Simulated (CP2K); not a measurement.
# CHClGeNO (SMILES O=C=[N][GeH][Cl]): PM3, part 2 of 2

CP2K 2026.2. Earlier steps stand in the parts before.

## Step 3: The singlet cation

molecule.xyz

```xyz
6

O      0.024100    -1.617100    -2.245100
C     -0.242900    -1.020000    -1.284700
N     -0.575200    -0.454300    -0.273000
Ge    -0.153300     1.067300     0.651100
Cl     1.946900     0.976200     1.132800
H     -0.957700     0.983900     1.972700
```

job.inp

```
&GLOBAL
   PROJECT job
   RUN_TYPE ENERGY
   PRINT_LEVEL MEDIUM
&END GLOBAL

&FORCE_EVAL
   METHOD Quickstep
   &DFT
      CHARGE 1
      MULTIPLICITY 1
      &QS
         METHOD PM3
         EPS_DEFAULT 1.0E-10
         &SE
            &COULOMB
               CUTOFF [angstrom] 50
               RC_RANGE [angstrom] 0
            &END COULOMB
            &EXCHANGE
               CUTOFF [angstrom] 50
               RC_RANGE [angstrom] 0
            &END EXCHANGE
         &END SE
      &END QS
      &POISSON
         PERIODIC NONE
         POISSON_SOLVER ANALYTIC
      &END POISSON
      &SCF
         SCF_GUESS ATOMIC
         EPS_SCF 1.0E-06
         MAX_SCF 80
         ADDED_MOS 2
         &DIAGONALIZATION
            ALGORITHM STANDARD
         &END DIAGONALIZATION
         &MIXING
            METHOD DIRECT_P_MIXING
            ALPHA 0.4
         &END MIXING
      &END SCF
      &PRINT
         &MOMENTS
            PERIODIC F
            REFERENCE COM
            MAX_MOMENT 1
         &END MOMENTS
         &MO ON
            ENERGIES T
            OCCUPATION_NUMBERS T
            NDIGITS 6
            &EACH
               QS_SCF 0
            &END EACH
            ADD_LAST NUMERIC
         &END MO
         &HIRSHFELD OFF
         &END HIRSHFELD
      &END PRINT
   &END DFT
   &SUBSYS
      &CELL
         ABC [angstrom] 10.9 10.7 12.2
         PERIODIC NONE
      &END CELL
      &TOPOLOGY
         COORD_FILE_NAME molecule.xyz
         COORD_FILE_FORMAT XYZ
         &CENTER_COORDINATES
         &END CENTER_COORDINATES
      &END TOPOLOGY
   &END SUBSYS
&END FORCE_EVAL
```

Command:

```sh
$ OMP_NUM_THREADS=1 cp2k.psmp -i job.inp > job.out 2>&1
```

Log:

```text
CP2K| version string:                                       CP2K version 2026.2
 CP2K| Input file name                                                   job.inp

 GLOBAL| Basis set file name                                           BASIS_SET
 GLOBAL| Potential file name                                           POTENTIAL
 GLOBAL| Coordinate file name                                       molecule.xyz
 GLOBAL| Method name                                                        CP2K
 GLOBAL| Project name                                                        job
 GLOBAL| Run type                                                         ENERGY
 GLOBAL| FFT library                                                       FFTW3
 GLOBAL| Diagonalization library                                       ScaLAPACK
 GLOBAL| Global print level                                               MEDIUM
 GLOBAL| Total number of message passing processes                             1
 GLOBAL| Number of threads for this process                                    1
 GLOBAL| CPU model name                                                  UNKNOWN

 CELL| Volume [angstrom^3]:                                          1422.886000
 CELL| Vector a [angstrom]:      10.900     0.000     0.000   |a| =    10.900000
 CELL| Vector b [angstrom]:       0.000    10.700     0.000   |b| =    10.700000
 CELL| Vector c [angstrom]:       0.000     0.000    12.200   |c| =    12.200000
 CELL| Angle (b,c), alpha [degree]:                                    90.000000
 CELL| Angle (a,c), beta  [degree]:                                    90.000000
 CELL| Angle (a,b), gamma [degree]:                                    90.000000
 CELL| Numerically orthorhombic:                                             YES
 CELL| Periodicity                                                          NONE

 GENERATE|  Preliminary Number of Bonds generated:                             0
 GENERATE|  Achieved consistency in connectivity generation.

                                   2008 - 2015

 SEMIEMPIRICAL|                             Coulomb Integral cutoff/taper values
 SEMIEMPIRICAL| Cutoff [a.u.]                                             94.486
 SEMIEMPIRICAL| Taper  [a.u.]                                             94.486
 SEMIEMPIRICAL| Range  [a.u.]                                              0.000

 SEMIEMPIRICAL|                            Exchange Integral cutoff/taper values
 SEMIEMPIRICAL| Cutoff [a.u.]                                             94.486
 SEMIEMPIRICAL| Taper  [a.u.]                                             94.486
 SEMIEMPIRICAL| Range  [a.u.]                                              0.000

 ATOMIC KIND INFORMATION

  1. Atomic kind: O                                     Number of atoms:       1

     Orbital Basis Set                                             Oxygen_STO-6G

       Number of orbital shell sets:                                           2
       Number of orbital shells:                                               2
       Number of primitive Cartesian functions:                               12
       Number of Cartesian basis functions:                                    4
       Number of spherical basis functions:                                    4
       Norm type:                                                              2

     AE Potential information for                                         Oxygen
       Gaussian exponent of the core charge distribution:               3.753049
       Electronic configuration (s p d ...):                       2   4   0   0

  2. Atomic kind: C                                     Number of atoms:       1

     Orbital Basis Set                                             Carbon_STO-6G

       Number of orbital shell sets:                                           2
       Number of orbital shells:                                               2
       Number of primitive Cartesian functions:                               12
       Number of Cartesian basis functions:                                    4
       Number of spherical basis functions:                                    4
       Norm type:                                                              2

     AE Potential information for                                         Carbon
       Gaussian exponent of the core charge distribution:               3.373250
       Electronic configuration (s p d ...):                       2   2   0   0

  3. Atomic kind: N                                     Number of atoms:       1

     Orbital Basis Set                                           Nitrogen_STO-6G

       Number of orbital shell sets:                                           2
       Number of orbital shells:                                               2
       Number of primitive Cartesian functions:                               12
       Number of Cartesian basis functions:                                    4
       Number of spherical basis functions:                                    4
       Norm type:                                                              2

     AE Potential information for                                       Nitrogen
       Gaussian exponent of the core charge distribution:               3.555556
       Electronic configuration (s p d ...):                       2   3   0   0

  4. Atomic kind: Ge                                    Number of atoms:       1

     Orbital Basis Set                                          Germanium_STO-6G

       Number of orbital shell sets:                                           2
       Number of orbital shells:                                               2
       Number of primitive Cartesian functions:                               12
       Number of Cartesian basis functions:                                    4
       Number of spherical basis functions:                                    4
       Norm type:                                                              2

     AE Potential information for                                      Germanium
       Gaussian exponent of the core charge distribution:               1.343725
       Electronic configuration (s p d ...):                       2   2   0   0

  5. Atomic kind: Cl                                    Number of atoms:       1

     Orbital Basis Set                                           Chlorine_STO-6G

       Number of orbital shell sets:                                           2
       Number of orbital shells:                                               2
       Number of primitive Cartesian functions:                               12
       Number of Cartesian basis functions:                                    4
       Number of spherical basis functions:                                    4
       Norm type:                                                              2

     AE Potential information for                                       Chlorine
       Gaussian exponent of the core charge distribution:               2.040608
       Electronic configuration (s p d ...):                       2   5   0   0

  6. Atomic kind: H                                     Number of atoms:       1

     Orbital Basis Set                                           Hydrogen_STO-6G

       Number of orbital shell sets:                                           1
       Number of orbital shells:                                               1
       Number of primitive Cartesian functions:                                6
       Number of Cartesian basis functions:                                    1
       Number of spherical basis functions:                                    1
       Norm type:                                                              2

     AE Potential information for                                       Hydrogen
       Gaussian exponent of the core charge distribution:              12.500000
       Electronic configuration (s p d ...):                       1   0   0   0

 MOLECULE KIND INFORMATION

 All atoms are their own molecule, skipping detailed information

 TOTAL NUMBERS AND MAXIMUM NUMBERS

  Total number of            - Atomic kinds:                                   6
                             - Atoms:                                          6
                             - Shell sets:                                    11
                             - Shells:                                        11
                             - Primitive Cartesian functions:                 66
                             - Cartesian basis functions:                     21
                             - Spherical basis functions:                     21

  Maximum angular momentum of the orbital basis functions:                     1

 MODULE QUICKSTEP: ATOMIC COORDINATES IN ANGSTROM

   Atom Kind Element         X             Y             Z       Z(eff)     Mass
      1    1 O     8      4.979500      4.007800      3.991100   6.0000  15.9994
      2    2 C     6      4.712500      4.604900      4.951500   4.0000  12.0107
      3    3 N     7      4.380200      5.170600      5.963200   5.0000  14.0067
      4    4 Ge   32      4.802100      6.692200      6.887300   4.0000  72.6400
      5    5 Cl   17      6.902300      6.601100      7.369000   7.0000  35.4530
      6    6 H     1      3.997700      6.608800      8.208900   1.0000   1.0079

 SCF PARAMETERS         Density guess:                                    ATOMIC
                        --------------------------------------------------------
                        max_scf:                                              80
                        max_scf_history:                                       0
                        max_diis:                                              4
                        --------------------------------------------------------
                        eps_scf:                                        1.00E-06
                        eps_scf_history:                                0.00E+00
                        eps_diis:                                       1.00E-01
                        eps_eigval:                                     1.00E-05
                        --------------------------------------------------------
                        level_shift [a.u.]:                             0.000000
                        added MOs                                         2    0
                        --------------------------------------------------------
                        Mixing method:                           DIRECT_P_MIXING
                        --------------------------------------------------------
                        No outer SCF

 PW_GRID| Information for grid number                                          1
 PW_GRID| Cutoff [a.u.]                                                      1.0
 PW_GRID| spherical cutoff:                                                   NO
 PW_GRID|   Bounds   1             -4       4                Points:           9
 PW_GRID|   Bounds   2             -4       4                Points:           9
 PW_GRID|   Bounds   3             -6       5                Points:          12
 PW_GRID| Volume element (a.u.^3)   9.879         Volume (a.u.^3)      9602.1108
 PW_GRID| Grid span                                                    FULLSPACE

 POISSON| Solver                                                        ANALYTIC
 POISSON| Periodicity                                                       NONE

 Extrapolation method: initial_guess

 Number of electrons:                                                         26
 Number of occupied orbitals:                                                 13
 Number of molecular orbitals:                                                15

 Number of orbital functions:                                                 21
 Number of independent orbital functions:                                     21

 SCF WAVEFUNCTION OPTIMIZATION

  Step     Update method      Time    Convergence         Total energy    Change
  ------------------------------------------------------------------------------
     1 P_Mix/Diag. 0.40E+00    0.0     0.68769436       -30.8445571918 -3.08E+01
     2 P_Mix/Diag. 0.40E+00    0.0     0.46414622       -32.6605792612 -1.82E+00
     3 P_Mix/Diag. 0.40E+00    0.0     0.31729692       -33.9431213080 -1.28E+00
     4 P_Mix/Diag. 0.40E+00    0.0     0.20537918       -34.7942450871 -8.51E-01
     5 P_Mix/Diag. 0.40E+00    0.0     0.13076648       -35.3364337078 -5.42E-01
     6 P_Mix/Diag. 0.40E+00    0.0     0.09503293       -35.6738245103 -3.37E-01
     7 DIIS/Diag.  0.55E-02    0.0     0.12617966       -35.8809685689 -2.07E-01
     8 P_Mix/Diag. 0.40E+00    0.0     0.00605737       -36.2007240763 -3.20E-01
     9 DIIS/Diag.  0.78E-03    0.0     0.00825626       -36.2007458730 -2.18E-05
    10 DIIS/Diag.  0.12E-02    0.0     0.00326364       -36.2008308009 -8.49E-05
    11 DIIS/Diag.  0.17E-02    0.0     0.00121806       -36.2008035772  2.72E-05
    12 DIIS/Diag.  0.18E-02    0.0     0.00191860       -36.2008046629 -1.09E-06
    13 DIIS/Diag.  0.20E-02    0.0     0.01659777       -36.2007883592  1.63E-05
    14 DIIS/Diag.  0.25E-03    0.0     0.00119236       -36.2008643502 -7.60E-05
    15 DIIS/Diag.  0.18E-03    0.0     0.00105371       -36.2008650562 -7.06E-07
    16 DIIS/Diag.  0.11E-03    0.0     0.00074670       -36.2008653728 -3.17E-07
    17 DIIS/Diag.  0.18E-04    0.0     0.00020946       -36.2008654970 -1.24E-07
    18 DIIS/Diag.  0.76E-05    0.0     0.00004553       -36.2008655143 -1.72E-08
    19 DIIS/Diag.  0.37E-05    0.0     0.00002633       -36.2008655164 -2.12E-09
    20 DIIS/Diag.  0.19E-05    0.0     0.00001403       -36.2008655170 -6.04E-10
    21 DIIS/Diag.  0.15E-05    0.0     0.00000630       -36.2008655171 -1.57E-10
    22 DIIS/Diag.  0.11E-05    0.0     0.00000692       -36.2008655172 -3.22E-11
    23 DIIS/Diag.  0.85E-06    0.0     0.00000442       -36.2008655172 -2.02E-11
    24 DIIS/Diag.  0.47E-06    0.0     0.00000165       -36.2008655172 -6.16E-12
    25 DIIS/Diag.  0.46E-06    0.0     0.00000167       -36.2008655172 -1.90E-12
    26 DIIS/Diag.  0.37E-06    0.0     0.00000174       -36.2008655172 -1.39E-12
    27 DIIS/Diag.  0.20E-06    0.0     0.00000178       -36.2008655172 -1.28E-12
    28 DIIS/Diag.  0.29E-06    0.0     0.00000063       -36.2008655172  5.83E-13

  *** SCF run converged in    28 steps ***

  Core-core repulsion energy [eV]:                           1471.76758292250770
  Core Hamiltonian energy [eV]:                             -1527.09897287325907
  Two-electron integral energy [eV]:                        -1859.48851515470074
  Electronic energy [eV]:                                   -2456.84323045060955

  Total energy [eV]:                                         -985.07564752810174

  Atomic reference energy [eV]:                               992.76069434121632
  Heat of formation [kcal/mol]:                               177.22140366542891

 MO| EIGENVALUES AND OCCUPATION NUMBERS
 MO|
 MO|  Index      Eigenvalue [a.u.]        Eigenvalue [eV]             Occupation
 MO|      1              -2.186399             -59.494931               2.000000
 MO|      2              -1.594898             -43.399377               2.000000
 MO|      3              -1.317419             -35.848796               2.000000
 MO|      4              -0.882625             -24.017434               2.000000
 MO|      5              -0.827412             -22.515019               2.000000
 MO|      6              -0.780469             -21.237652               2.000000
 MO|      7              -0.776017             -21.116489               2.000000
 MO|      8              -0.707854             -19.261685               2.000000
 MO|      9              -0.658387             -17.915620               2.000000
 MO|     10              -0.600519             -16.340956               2.000000
 MO|     11              -0.584084             -15.893735               2.000000
 MO|     12              -0.572857             -15.588231               2.000000
 MO|     13              -0.569148             -15.487295               2.000000
 MO|     14              -0.313533              -8.531678               0.000000
 MO|     15              -0.227106              -6.179857               0.000000
 MO| Sum:                                                              26.000000
 MO| E(Fermi):           -0.569148 a.u.        -15.487295 eV
 MO| Band gap:            0.255614 a.u.          6.955617 eV

 POPULATION ANALYSIS

  # Atom   Element   Kind        Atomic population                    Net charge
       1      O         1                 6.089186                     -0.089186
       2      C         2                 3.624832                      0.375168
       3      N         3                 5.304428                     -0.304428
       4      Ge        4                 3.087707                      0.912293
       5      Cl        5                 6.946220                      0.053780
       6      H         6                 0.947626                      0.052374
 # Total charge                          26.000000                      1.000000

 SE_DIPOLE| Dipole type                                             non-periodic
 SE_DIPOLE| Moment [a.u.]           0.68849568      -1.03476433      -0.12941976
 SE_DIPOLE| Moment [Debye]          1.74998129      -2.63010833      -0.32895218
 SE_DIPOLE| Derivative [a.u.]       0.00000000       0.00000000       0.00000000

 ENERGY| Total FORCE_EVAL ( QS ) energy [hartree]            -36.200865517200008

 MEMORY| Estimated peak process memory [MiB]                                 138

 -------------------------------------------------------------------------------
 ----                             MULTIGRID INFO                            ----
 -------------------------------------------------------------------------------
 total grid count     :          4422              cutoff [a.u.]            1.00

 -------------------------------------------------------------------------------
 -                                                                             -
 -                                T I M I N G                                  -
 -                                                                             -
 -------------------------------------------------------------------------------
 SUBROUTINE                       CALLS  ASD         SELF TIME        TOTAL TIME
                                MAXIMUM       AVERAGE  MAXIMUM  AVERAGE  MAXIMUM
 CP2K                                 1  1.0    0.002    0.002    0.036    0.036
 qs_energies                          1  2.0    0.000    0.000    0.029    0.029
 scf_env_do_scf                       1  3.0    0.000    0.000    0.027    0.027
 scf_env_do_scf_inner_loop           28  4.0    0.001    0.001    0.027    0.027
 qs_scf_new_mos                      28  5.0    0.000    0.000    0.019    0.019
 calculate_dm_sparse                 28  6.0    0.000    0.000    0.012    0.012
 cp_dbcsr_plus_fm_fm_t               28  7.0    0.000    0.000    0.012    0.012
 dbcsr_multiply_generic              28  8.0    0.001    0.001    0.009    0.009
 qs_ks_update_qs_env                 28  5.0    0.000    0.000    0.006    0.006
 rebuild_ks_matrix                   28  6.0    0.000    0.000    0.005    0.005
 build_se_fock_matrix                28  7.0    0.000    0.000    0.005    0.005
 make_m2s                            56  9.0    0.000    0.000    0.005    0.005
 build_fock_matrix_coulomb           28  8.0    0.001    0.001    0.004    0.004
 qs_init_subsys                       1  2.0    0.000    0.000    0.003    0.003
 dbcsr_finalize                     489 10.2    0.001    0.001    0.003    0.003
 -------------------------------------------------------------------------------

 -------------------------------------------------------------------------------
```

It took 0.24 s on 1 thread of Arm Neoverse V2, shared host.

## Step 4: Outcome

This closing draws on all 2 parts.

Level: PM3.

```
                                            quantity           value
                      doublet CHClGeNO: total energy    -36.54183 Eh
                     doublet CHClGeNO: dipole moment          2.50 D
doublet CHClGeNO: HOMO energy (highest over α and β)        -9.63 eV
 doublet CHClGeNO: LUMO energy (lowest over α and β)        -2.20 eV
                 doublet CHClGeNO: heat of formation  -36.7 kcal/mol
                        singlet cation: total energy    -36.20087 Eh
                         singlet cation: HOMO energy       -15.49 eV
                         singlet cation: LUMO energy        -8.53 eV
                       singlet cation: HOMO–LUMO gap         6.96 eV
                   singlet cation: heat of formation  177.2 kcal/mol
  vertical ionisation energy (to the singlet cation)        9.278 eV
```

In words: The vertical ionisation energy comes to 9.28 eV (895 kJ/mol). Only the singlet of the ionised species was computed; a triplet could lie lower.
